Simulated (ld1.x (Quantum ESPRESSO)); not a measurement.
# A TM potential for Ge, from input to tests

Do these settings give a usable potential? It is generated, then checked for transferability, scattering, ghosts and hardness.

The numbers are computed with ld1.x (Quantum ESPRESSO) 7.5 (PBE, scalar-relativistic, spin-unpolarised reference atom).

## (1) The atom and the settings

The settings as typed:

- element: germanium (Ge, Z = 32)
- type: norm-conserving Troullier–Martins (Kleinman–Bylander form)
- frozen core: [Ar] 3d10
- valence charge: 4
- reference configuration: 4s1 4p3
- partial waves: 4p (bound): rc 1.70 bohr; 4d channel at 0.05 Ry: rc 1.65 bohr; 4s (bound): rc 1.70 bohr
- local potential: the s channel
- core correction: a·sin(br)/r model core inside 0.85 bohr

The nodes and maxima of the atom's own shells, from an earlier all-electron run, set the scale for the radii.

All-electron outer shells of the reference configuration (PBE, scalar-relativistic, ld1.x):

```
shell  level (eV)  outermost node (bohr)  outermost maximum (bohr)
   3p     -117.41                   0.23                      0.54
   3d      -31.05                      –                      0.50
   4s      -12.69                   0.77                      1.73
   4p       -4.58                   0.82                      2.16
```

## (2) The generation run

File Ge.in:

```
 &input
   title='Ge', zed=32., rel=1, dft='PBE', iswitch=3,
   config='[Ar] 3d10 4s1 4p3 4d-2',
   nld=3, rlderiv=1.85, eminld=-3.0, emaxld=5.0, deld=0.02
 /
 &inputp
   pseudotype=2, tm=.true., lloc=0,
   nlcc=.true., rcore=0.85,
   file_pseudopw='Ge.UPF', file_wfcaegen='ae.wfc', file_wfcncgen='nc.wfc', file_beta='beta', file_chi='chi'
 /
3
4P  2  1   3.00   0.00  1.70  1.70  0.0
4D  3  2  -2.00   0.05  1.65  1.65  0.0
4S  1  0   1.00   0.00  1.70  1.70  0.0
 &test
   configts(1)='4s1 4p3'
 /
```

Run with:

```console
$ ld1.x < Ge.in > Ge.out
```

The output, Ge.out (without the banner and most projector matrices):

```text
     Program LD1 v.7.5
     --------------------------- All-electron run ----------------------------

     Ge
     scalar relativistic calculation

     atomic number is 32.00
     dft =PBE   lsd =0 sic =0 latt =0  beta=0.20 tr2=1.0E-14
     Exchange-correlation= PBE
                           (   1   4   3   4   0   0   0)
     mesh =1207 r(mesh) = 100.41023 a.u. xmin = -7.00 dx = 0.01250
     1 Ry =  13.60569312 eV, c = 137.03599908

     n l     nl                  e(Ry)          e(Ha)          e(eV)
     1 0     1S 1( 2.00)      -805.7647      -402.8823    -10962.9868
     2 0     2S 1( 2.00)      -100.9528       -50.4764     -1373.5327
     2 1     2P 1( 6.00)       -88.2315       -44.1157     -1200.4503
     3 0     3S 1( 2.00)       -12.5157        -6.2578      -170.2842
     3 1     3P 1( 6.00)        -8.6294        -4.3147      -117.4087
     3 2     3D 1(10.00)        -2.2821        -1.1410       -31.0495
     4 0     4S 1( 1.00)        -0.9325        -0.4662       -12.6867
     4 1     4P 1( 3.00)        -0.3369        -0.1684        -4.5831

     final scf error:  7.4E-15 reached in  35 iterations

     Etot =   -4197.084042 Ry,   -2098.542021 Ha,  -57104.237489 eV

     Ekin =    4273.083513 Ry,    2136.541757 Ha,   58138.262967 eV
     Encl =  -10111.719486 Ry,   -5055.859743 Ha, -137576.952274 eV
     Eh   =    1800.433334 Ry,     900.216667 Ha,   24496.143427 eV
     Exc  =    -158.881403 Ry,     -79.440701 Ha,   -2161.691609 eV

     normalization and overlap integrals

     s(1S/1S) =  1.000000  <r> =   0.0470  <r2> =    0.0030  r(max) =   0.0309
     s(2S/2S) =  1.000000  <r> =   0.2100  <r2> =    0.0520  r(max) =   0.1754
     s(2P/2P) =  1.000000  <r> =   0.1837  <r2> =    0.0414  r(max) =   0.1418
     s(3S/3S) =  1.000000  <r> =   0.6242  <r2> =    0.4494  r(max) =   0.5402
     s(3P/3P) =  1.000000  <r> =   0.6469  <r2> =    0.4926  r(max) =   0.5402
     s(3D/3D) =  1.000000  <r> =   0.7341  <r2> =    0.6907  r(max) =   0.5012
     s(4S/4S) =  1.000000  <r> =   2.0845  <r2> =    5.0180  r(max) =   1.7277
     s(4P/4P) =  1.000000  <r> =   2.7865  <r2> =    9.2245  r(max) =   2.1636

     ------------------------ End of All-electron run ------------------------

     --------------------- Generating NC pseudopotential ---------------------

      Generating local pot.: lloc=0, matching radius rcloc =   1.7000

      Computing core charge for nlcc:

       r > 0.86 : true rho core
       r < 0.86 : rho core = a sin(br)/r    a=  29.35  b=   2.94

      Integrated core pseudo-charge :  13.34

      Wfc   4P  rcut= 1.706  Using Troullier-Martins method

      Wfc   4D  rcut= 1.664  Using Troullier-Martins method

     ------------------- End of pseudopotential generation -------------------

     [... the all-electron block is printed once more ...]


     Computing logarithmic derivative in   1.85064
     Computing logarithmic derivative in   1.85064
     Computing the partial wave expansion
       no projector for channel:   0
     R is outside the sphere for l=    1 j= 0.00
     R is outside the sphere for l=    2 j= 0.00

     ---------------------- Testing the pseudopotential ----------------------

     Ge
     scalar relativistic calculation

     atomic number is 32.00   valence charge is  4.00
     dft =PBE   lsd =0 sic =0 latt =0  beta=0.20 tr2=1.0E-14
     mesh =1207 r(mesh) = 100.41023 xmin = -7.00 dx = 0.01250

     n l     nl             e AE (Ry)        e PS (Ry)    De AE-PS (Ry)
     1 0     4S   1( 1.00)       -0.93246       -0.93246        0.00000
     2 1     4P   1( 3.00)       -0.33685       -0.33685       -0.00000

     eps = 8.6E-15  iter = 10

     Etot =   -4197.084042 Ry,   -2098.542021 Ha,  -57104.237489 eV
     Etotps =   -35.243183 Ry,     -17.621592 Ha,    -479.507938 eV

     Ekin =       2.889166 Ry,       1.444583 Ha,      39.309105 eV
     Encl =     -13.182847 Ry,      -6.591424 Ha,    -179.361774 eV
     Ehrt =       5.570021 Ry,       2.785010 Ha,      75.783990 eV
     Ecxc =     -30.553422 Ry,     -15.276711 Ha,    -415.700483 eV
     (Ecc =     -28.139344 Ry,     -14.069672 Ha,    -382.855279 eV)
     Epseu=       0.033899 Ry,       0.016950 Ha,       0.461223 eV

     ---------------------- End of pseudopotential test ----------------------
```

Wall time 2 s (1 thread of Neoverse-V1, shared host). This counts the later configuration tests of the new file too.

Partial waves on a coarse radial grid (AE all-electron, PS pseudo):

```csv
r (bohr),4s AE,4s PS
0.085,0.1086,0.0171
0.170,0.1954,0.0350
0.255,-0.0163,0.0546
0.340,-0.2331,0.0768
0.425,-0.3424,0.1026
0.510,-0.3418,0.1330
0.595,-0.2639,0.1691
0.680,-0.1425,0.2117
0.765,-0.0034,0.2614
0.850,0.1366,0.3180
0.935,0.2674,0.3805
1.020,0.3837,0.4468
1.105,0.4832,0.5138
1.190,0.5656,0.5777
1.275,0.6315,0.6350
1.360,0.6822,0.6826
1.445,0.7192,0.7191
1.530,0.7444,0.7444
1.615,0.7593,0.7593
1.700,0.7655,0.7655
1.785,0.7642,0.7642
1.870,0.7567,0.7567
1.955,0.7442,0.7442
2.040,0.7274,0.7274
2.125,0.7073,0.7073
2.210,0.6847,0.6847
```

## (3) Configuration tests

File Ge.test.in:

```
 &input
   title='Ge', zed=32., rel=1, dft='PBE', iswitch=2,
   config='[Ar] 3d10 4s1 4p3 4d-2'
 /
 &test
   file_pseudo='Ge.UPF', nconf=8,
   configts(1)='4s1 4p3',
   configts(2)='4s2 4p2',
   configts(3)='4s2 4p1',
   configts(4)='4s2 4p0',
   configts(5)='4s1 4p0',
   configts(6)='4s2 4p1.5',
   configts(7)='4s2 4p2.3',
   configts(8)='4s0 4p4'
 /
```

Run with:

```console
$ ld1.x < Ge.test.in > Ge.test.out
```

Ge.test.out, the pseudopotential blocks:

```text
     ---------------------- Testing the pseudopotential ----------------------

     Ge
     scalar relativistic calculation

     atomic number is 32.00   valence charge is  4.00
     dft =PBE   lsd =0 sic =0 latt =0  beta=0.20 tr2=1.0E-14
     mesh =1207 r(mesh) = 100.41023 xmin = -7.00 dx = 0.01250

     n l     nl             e AE (Ry)        e PS (Ry)    De AE-PS (Ry)
     1 0     4S   1( 1.00)       -0.93246       -0.93246        0.00000
     2 1     4P   1( 3.00)       -0.33685       -0.33685       -0.00000

     eps = 8.5E-15  iter = 10

     Etot =   -4197.084042 Ry,   -2098.542021 Ha,  -57104.237489 eV
     Etotps =   -35.243183 Ry,     -17.621592 Ha,    -479.507938 eV

     Ekin =       2.889166 Ry,       1.444583 Ha,      39.309105 eV
     Encl =     -13.182847 Ry,      -6.591424 Ha,    -179.361774 eV
     Ehrt =       5.570021 Ry,       2.785010 Ha,      75.783990 eV
     Ecxc =     -30.553422 Ry,     -15.276711 Ha,    -415.700483 eV
     (Ecc =     -28.139344 Ry,     -14.069672 Ha,    -382.855279 eV)
     Epseu=       0.033899 Ry,       0.016950 Ha,       0.461223 eV

     ---------------------- End of pseudopotential test ----------------------

     ---------------------- Testing the pseudopotential ----------------------

     Ge
     scalar relativistic calculation

     atomic number is 32.00   valence charge is  4.00
     dft =PBE   lsd =0 sic =0 latt =0  beta=0.20 tr2=1.0E-14
     mesh =1207 r(mesh) = 100.41023 xmin = -7.00 dx = 0.01250

     n l     nl             e AE (Ry)        e PS (Ry)    De AE-PS (Ry)
     1 0     4S   1( 2.00)       -0.86222       -0.86028       -0.00194
     2 1     4P   1( 2.00)       -0.28630       -0.28596       -0.00033

     eps = 9.9E-15  iter = 18

     Etot =   -4197.669992 Ry,   -2098.834996 Ha,  -57112.209742 eV
     Etotps =   -35.828377 Ry,     -17.914188 Ha,    -487.469898 eV
     dEtot_ae =      -0.585950 Ry
     dEtot_ps =      -0.585193 Ry,   Delta E=      -0.000757 Ry

     Ekin =       2.582111 Ry,       1.291056 Ha,      35.131417 eV
     Encl =     -13.538041 Ry,      -6.769020 Ha,    -184.194431 eV
     Ehrt =       5.808809 Ry,       2.904404 Ha,      79.032870 eV
     Ecxc =     -30.702651 Ry,     -15.351325 Ha,    -417.730843 eV
     (Ecc =     -28.139344 Ry,     -14.069672 Ha,    -382.855279 eV)
     Epseu=       0.021395 Ry,       0.010697 Ha,       0.291089 eV

     ---------------------- End of pseudopotential test ----------------------

     ---------------------- Testing the pseudopotential ----------------------

     Ge
     scalar relativistic calculation

     atomic number is 32.00   valence charge is  4.00
     dft =PBE   lsd =0 sic =0 latt =0  beta=0.20 tr2=1.0E-14
     mesh =1207 r(mesh) = 100.41023 xmin = -7.00 dx = 0.01250

     n l     nl             e AE (Ry)        e PS (Ry)    De AE-PS (Ry)
     1 0     4S   1( 2.00)       -1.45956       -1.45841       -0.00115
     2 1     4P   1( 1.00)       -0.82628       -0.82606       -0.00022

     eps = 2.9E-15  iter = 11

     Etot =   -4197.122869 Ry,   -2098.561434 Ha,  -57104.765750 eV
     Etotps =   -35.281594 Ry,     -17.640797 Ha,    -480.030541 eV
     dEtot_ae =      -0.038826 Ry
     dEtot_ps =      -0.038411 Ry,   Delta E=      -0.000416 Ry

     Ekin =       2.155970 Ry,       1.077985 Ha,      29.333470 eV
     Encl =     -10.877755 Ry,      -5.438877 Ha,    -147.999395 eV
     Ehrt =       3.683386 Ry,       1.841693 Ha,      50.115017 eV
     Ecxc =     -30.256427 Ry,     -15.128214 Ha,    -411.659664 eV
     (Ecc =     -28.139344 Ry,     -14.069672 Ha,    -382.855279 eV)
     Epseu=       0.013232 Ry,       0.006616 Ha,       0.180030 eV

     ---------------------- End of pseudopotential test ----------------------

     ---------------------- Testing the pseudopotential ----------------------

     Ge
     scalar relativistic calculation

     atomic number is 32.00   valence charge is  4.00
     dft =PBE   lsd =0 sic =0 latt =0  beta=0.20 tr2=1.0E-14
     mesh =1207 r(mesh) = 100.41023 xmin = -7.00 dx = 0.01250

     n l     nl             e AE (Ry)        e PS (Ry)    De AE-PS (Ry)
     1 0     4S   1( 2.00)       -2.14976       -2.15320        0.00344
     2 1     4P   1( 0.00)       -1.45571       -1.45845        0.00274

     eps = 1.8E-15  iter =  7

     Etot =   -4195.988126 Ry,   -2097.994063 Ha,  -57089.326796 eV
     Etotps =   -34.145783 Ry,     -17.072891 Ha,    -464.577042 eV
     dEtot_ae =       1.095916 Ry
     dEtot_ps =       1.097401 Ry,   Delta E=      -0.001485 Ry

     Ekin =       1.416813 Ry,       0.708407 Ha,      19.276723 eV
     Encl =      -7.695869 Ry,      -3.847934 Ha,    -104.707629 eV
     Ehrt =       1.850971 Ry,       0.925485 Ha,      25.183737 eV
     Ecxc =     -29.717698 Ry,     -14.858849 Ha,    -404.329873 eV
     (Ecc =     -28.139344 Ry,     -14.069672 Ha,    -382.855279 eV)

     ---------------------- End of pseudopotential test ----------------------

     ---------------------- Testing the pseudopotential ----------------------

     Ge
     scalar relativistic calculation

     atomic number is 32.00   valence charge is  4.00
     dft =PBE   lsd =0 sic =0 latt =0  beta=0.20 tr2=1.0E-14
     mesh =1207 r(mesh) = 100.41023 xmin = -7.00 dx = 0.01250

     n l     nl             e AE (Ry)        e PS (Ry)    De AE-PS (Ry)
     1 0     4S   1( 1.00)       -2.97339       -2.99292        0.01953  !
     2 1     4P   1( 0.00)       -2.20993       -2.22412        0.01419  !

     eps = 3.7E-15  iter =  5

     Etot =   -4193.431031 Ry,   -2096.715516 Ha,  -57054.535744 eV
     Etotps =   -31.577735 Ry,     -15.788868 Ha,    -429.636976 eV
     dEtot_ae =       3.653011 Ry
     dEtot_ps =       3.665448 Ry,   Delta E=      -0.012437 Ry

     Ekin =       0.793859 Ry,       0.396929 Ha,      10.800995 eV
     Encl =      -3.909376 Ry,      -1.954688 Ha,     -53.189769 eV
     Ehrt =       0.486808 Ry,       0.243404 Ha,       6.623365 eV
     Ecxc =     -28.949026 Ry,     -14.474513 Ha,    -393.871568 eV
     (Ecc =     -28.139344 Ry,     -14.069672 Ha,    -382.855279 eV)

     ---------------------- End of pseudopotential test ----------------------

     ---------------------- Testing the pseudopotential ----------------------

     Ge
     scalar relativistic calculation

     atomic number is 32.00   valence charge is  4.00
     dft =PBE   lsd =0 sic =0 latt =0  beta=0.20 tr2=1.0E-14
     mesh =1207 r(mesh) = 100.41023 xmin = -7.00 dx = 0.01250

     n l     nl             e AE (Ry)        e PS (Ry)    De AE-PS (Ry)
     1 0     4S   1( 2.00)       -1.14653       -1.14467       -0.00186
     2 1     4P   1( 1.50)       -0.54268       -0.54219       -0.00048

     eps = 5.5E-15  iter =  7

     Etot =   -4197.464058 Ry,   -2098.732029 Ha,  -57109.407861 eV
     Etotps =   -35.622628 Ry,     -17.811314 Ha,    -484.670547 eV
     dEtot_ae =      -0.380015 Ry
     dEtot_ps =      -0.379445 Ry,   Delta E=      -0.000571 Ry

     Ekin =       2.408458 Ry,       1.204229 Ha,      32.768735 eV
     Encl =     -12.286035 Ry,      -6.143017 Ha,    -167.160017 eV
     Ehrt =       4.731313 Ry,       2.365656 Ha,      64.372788 eV
     Ecxc =     -30.494381 Ry,     -15.247191 Ha,    -414.897194 eV
     (Ecc =     -28.139344 Ry,     -14.069672 Ha,    -382.855279 eV)
     Epseu=       0.018018 Ry,       0.009009 Ha,       0.245141 eV

     ---------------------- End of pseudopotential test ----------------------

     ---------------------- Testing the pseudopotential ----------------------

     Ge
     scalar relativistic calculation

     atomic number is 32.00   valence charge is  4.00
     dft =PBE   lsd =0 sic =0 latt =0  beta=0.20 tr2=1.0E-14
     mesh =1207 r(mesh) = 100.41023 xmin = -7.00 dx = 0.01250

     n l     nl             e AE (Ry)        e PS (Ry)    De AE-PS (Ry)
     1 0     4S   1( 2.00)       -0.70960       -0.70779       -0.00181
     2 1     4P   1( 2.30)       -0.14906       -0.14890       -0.00016

     eps = 6.4E-15  iter = 12

     Etot =   -4197.734933 Ry,   -2098.867466 Ha,  -57113.093307 eV
     Etotps =   -35.893247 Ry,     -17.946623 Ha,    -488.352498 eV
     dEtot_ae =      -0.650891 Ry
     dEtot_ps =      -0.650063 Ry,   Delta E=      -0.000827 Ry

     Ekin =       2.647847 Ry,       1.323923 Ha,      36.025790 eV
     Encl =     -14.195531 Ry,      -7.097765 Ha,    -193.140037 eV
     Ehrt =       6.440741 Ry,       3.220370 Ha,      87.630739 eV
     Ecxc =     -30.809011 Ry,     -15.404506 Ha,    -419.177952 eV
     (Ecc =     -28.139344 Ry,     -14.069672 Ha,    -382.855279 eV)
     Epseu=       0.022708 Ry,       0.011354 Ha,       0.308961 eV

     ---------------------- End of pseudopotential test ----------------------

     ---------------------- Testing the pseudopotential ----------------------

     Ge
     scalar relativistic calculation

     atomic number is 32.00   valence charge is  4.00
     dft =PBE   lsd =0 sic =0 latt =0  beta=0.20 tr2=1.0E-14
     mesh =1207 r(mesh) = 100.41023 xmin = -7.00 dx = 0.01250

     n l     nl             e AE (Ry)        e PS (Ry)    De AE-PS (Ry)
     1 0     4S   1( 0.00)       -0.99555       -0.99778        0.00224
     2 1     4P   1( 4.00)       -0.38263       -0.38311        0.00048

     eps = 1.3E-16  iter =  7

     Etot =   -4196.479660 Ry,   -2098.239830 Ha,  -57096.014458 eV
     Etotps =   -34.637886 Ry,     -17.318943 Ha,    -471.272447 eV
     dEtot_ae =       0.604382 Ry
     dEtot_ps =       0.605297 Ry,   Delta E=      -0.000916 Ry

     Ekin =       3.234973 Ry,       1.617486 Ha,      44.014048 eV
     Encl =     -12.882915 Ry,      -6.441457 Ha,    -175.280983 eV
     Ehrt =       5.379580 Ry,       2.689790 Ha,      73.192912 eV
     Ecxc =     -30.416522 Ry,     -15.208261 Ha,    -413.837859 eV
     (Ecc =     -28.139344 Ry,     -14.069672 Ha,    -382.855279 eV)
     Epseu=       0.046998 Ry,       0.023499 Ha,       0.639434 eV

     ---------------------- End of pseudopotential test ----------------------
```

Energies count from the reference configuration 4s1 4p3; the error is all-electron less pseudo. The frozen-core shift comes from a second all-electron run, not shown, with the core orbitals held at their reference shape; it is that run's ΔE less the relaxed one.

```tsv
valence configuration	charge	ΔE all-electron (eV)	error AE − PS (meV)	frozen-core shift (meV)
4s2 4p2	0	-7.972	-10	+11
4s2 4p1	+1	-0.528	-5.7	+3.4
4s2 4p0	+2	14.911	-20	+22
4s1 4p0	+3	49.702	-169	+220
4s2 4p1.5	+0.5	-5.170	-7.8	+6.9
4s2 4p2.3	-0.3	-8.856	-11	+12
4s0 4p4	0	8.223	-12	+12
```

## (4) Does it scatter like the atom?

Taken from the files of the generation run. The phase is arctan(r·u′/u) with u = r·R, unwrapped, with energies in Ry. A pole is an energy at which the radial function vanishes at the test radius. The pseudo phase is shifted by a multiple of π to meet the all-electron one at the reference energy. Levels narrower than the energy grid can be missing from the poles. The last column is the largest difference on the grid between −1 and +1 Ry.

```tsv
channel	radius (bohr)	reference (Ry)	poles AE	poles PS	window around the reference with phases within 0.05 rad (Ry)	largest difference near zero (rad)
s	1.85	-0.93	3.10	2.83	the whole range	0.007
p	1.85	-0.34	4.78	4.90	the whole range	0.001
d	1.85	0.05	-2.11	-2.74	-1.7 to 2.2	0.005
```

Phases (rad) along the scan:

```csv
E (Ry),s AE,s PS,d AE,d PS
-3.00,1.069,1.066,1.168,-1.155
-2.52,0.965,0.961,0.681,-1.671
-2.04,0.792,0.789,-1.631,-1.765
-1.56,0.484,0.482,-1.787,-1.817
-1.08,-0.042,-0.043,-1.852,-1.861
-0.60,-0.624,-0.625,-1.905,-1.907
-0.12,-1.000,-1.003,-1.961,-1.961
0.36,-1.208,-1.213,-2.031,-2.031
0.84,-1.331,-1.338,-2.127,-2.131
1.32,-1.412,-1.421,-2.273,-2.284
1.80,-1.470,-1.481,-2.513,-2.541
2.28,-1.514,-1.527,-2.919,-2.974
2.76,-1.549,-1.566,-3.465,-3.527
3.24,-1.579,-1.599,-3.917,-3.957
3.72,-1.606,-1.631,-4.192,-4.211
4.20,-1.630,-1.661,-4.355,-4.362
4.68,-1.653,-1.694,-4.459,-4.459
```

## (5) Plane-wave convergence, by spherical Bessel functions

A separate test, outside the generator: the pseudo-atom's Hamiltonian at the reference potential is diagonalised in spherical Bessel functions j_l(qr) that vanish at 20 bohr, with q² up to the cutoff.

All-electron valence levels (Ry): 4p -0.3368, 4s -0.9325. The lowest levels of each channel (Ry) by cutoff; the last column sums, over occupied levels, occupation times the distance from the level at 400 Ry. A positive value is a state of the box, at any cutoff.

```csv
cutoff (Ry),p #1,d #1,s #1,f #1,Σ f·Δε (mRy)
8,-0.3292,0.0522,-0.8767,0.1092,78.7
10,-0.3310,0.0522,-0.9040,0.1092,45.9
12,-0.3334,0.0522,-0.9190,0.1092,23.8
18,-0.3362,0.0522,-0.9266,0.1092,7.7
21,-0.3364,0.0521,-0.9267,0.1092,7.3
25,-0.3364,0.0521,-0.9274,0.1092,6.5
30,-0.3365,0.0520,-0.9293,0.1092,4.3
40,-0.3368,0.0517,-0.9320,0.1092,0.7
45,-0.3368,0.0515,-0.9322,0.1092,0.4
50,-0.3368,0.0511,-0.9323,0.1092,0.3
400,-0.3368,-2.9662,-0.9325,0.1092,0.0
```

The sum stays within 10 mRy from 18 Ry and within 1 mRy from 40 Ry. The sum leaves out empty levels, which can need more. Ghost test: ghost state, bound below the all-electron valence or empty levels of the same l: d at -40.4 eV.

## (6) Summary of results

| quantity | value |
| --- | --- |
| cutoffs for 10 and 1 mRy, occupied levels | 18 Ry and 40 Ry |
| bound ghosts | d at -40.36 eV |
| largest test error (AE − PS) | -169 meV, for 4s1 4p0 |
| largest phase difference near zero energy, channels read | 0.007 rad |

What this shows: It has a bound ghost (d), a state that the atom doesn't have, and that rules the file out. The worst unpolarised test, 4s1 4p0, is off by 169 meV on 49.7 eV; by total energies transferability rates as poor. That test lies far up in energy; among those under 40 eV, nearer to bonding, the largest error is 20 meV. Freezing the core accounts for most of it. It counts as soft on the atom at that tolerance, with 18 Ry needed at the looser tolerance. The slowest level is 4s: taken alone it needs 40 Ry to come within 1 mRy, against 18 Ry for 4p. Near zero energy the phases of the channels with partial waves agree within 0.007 rad. These are tests on the free atom; a crystal test is still owed.
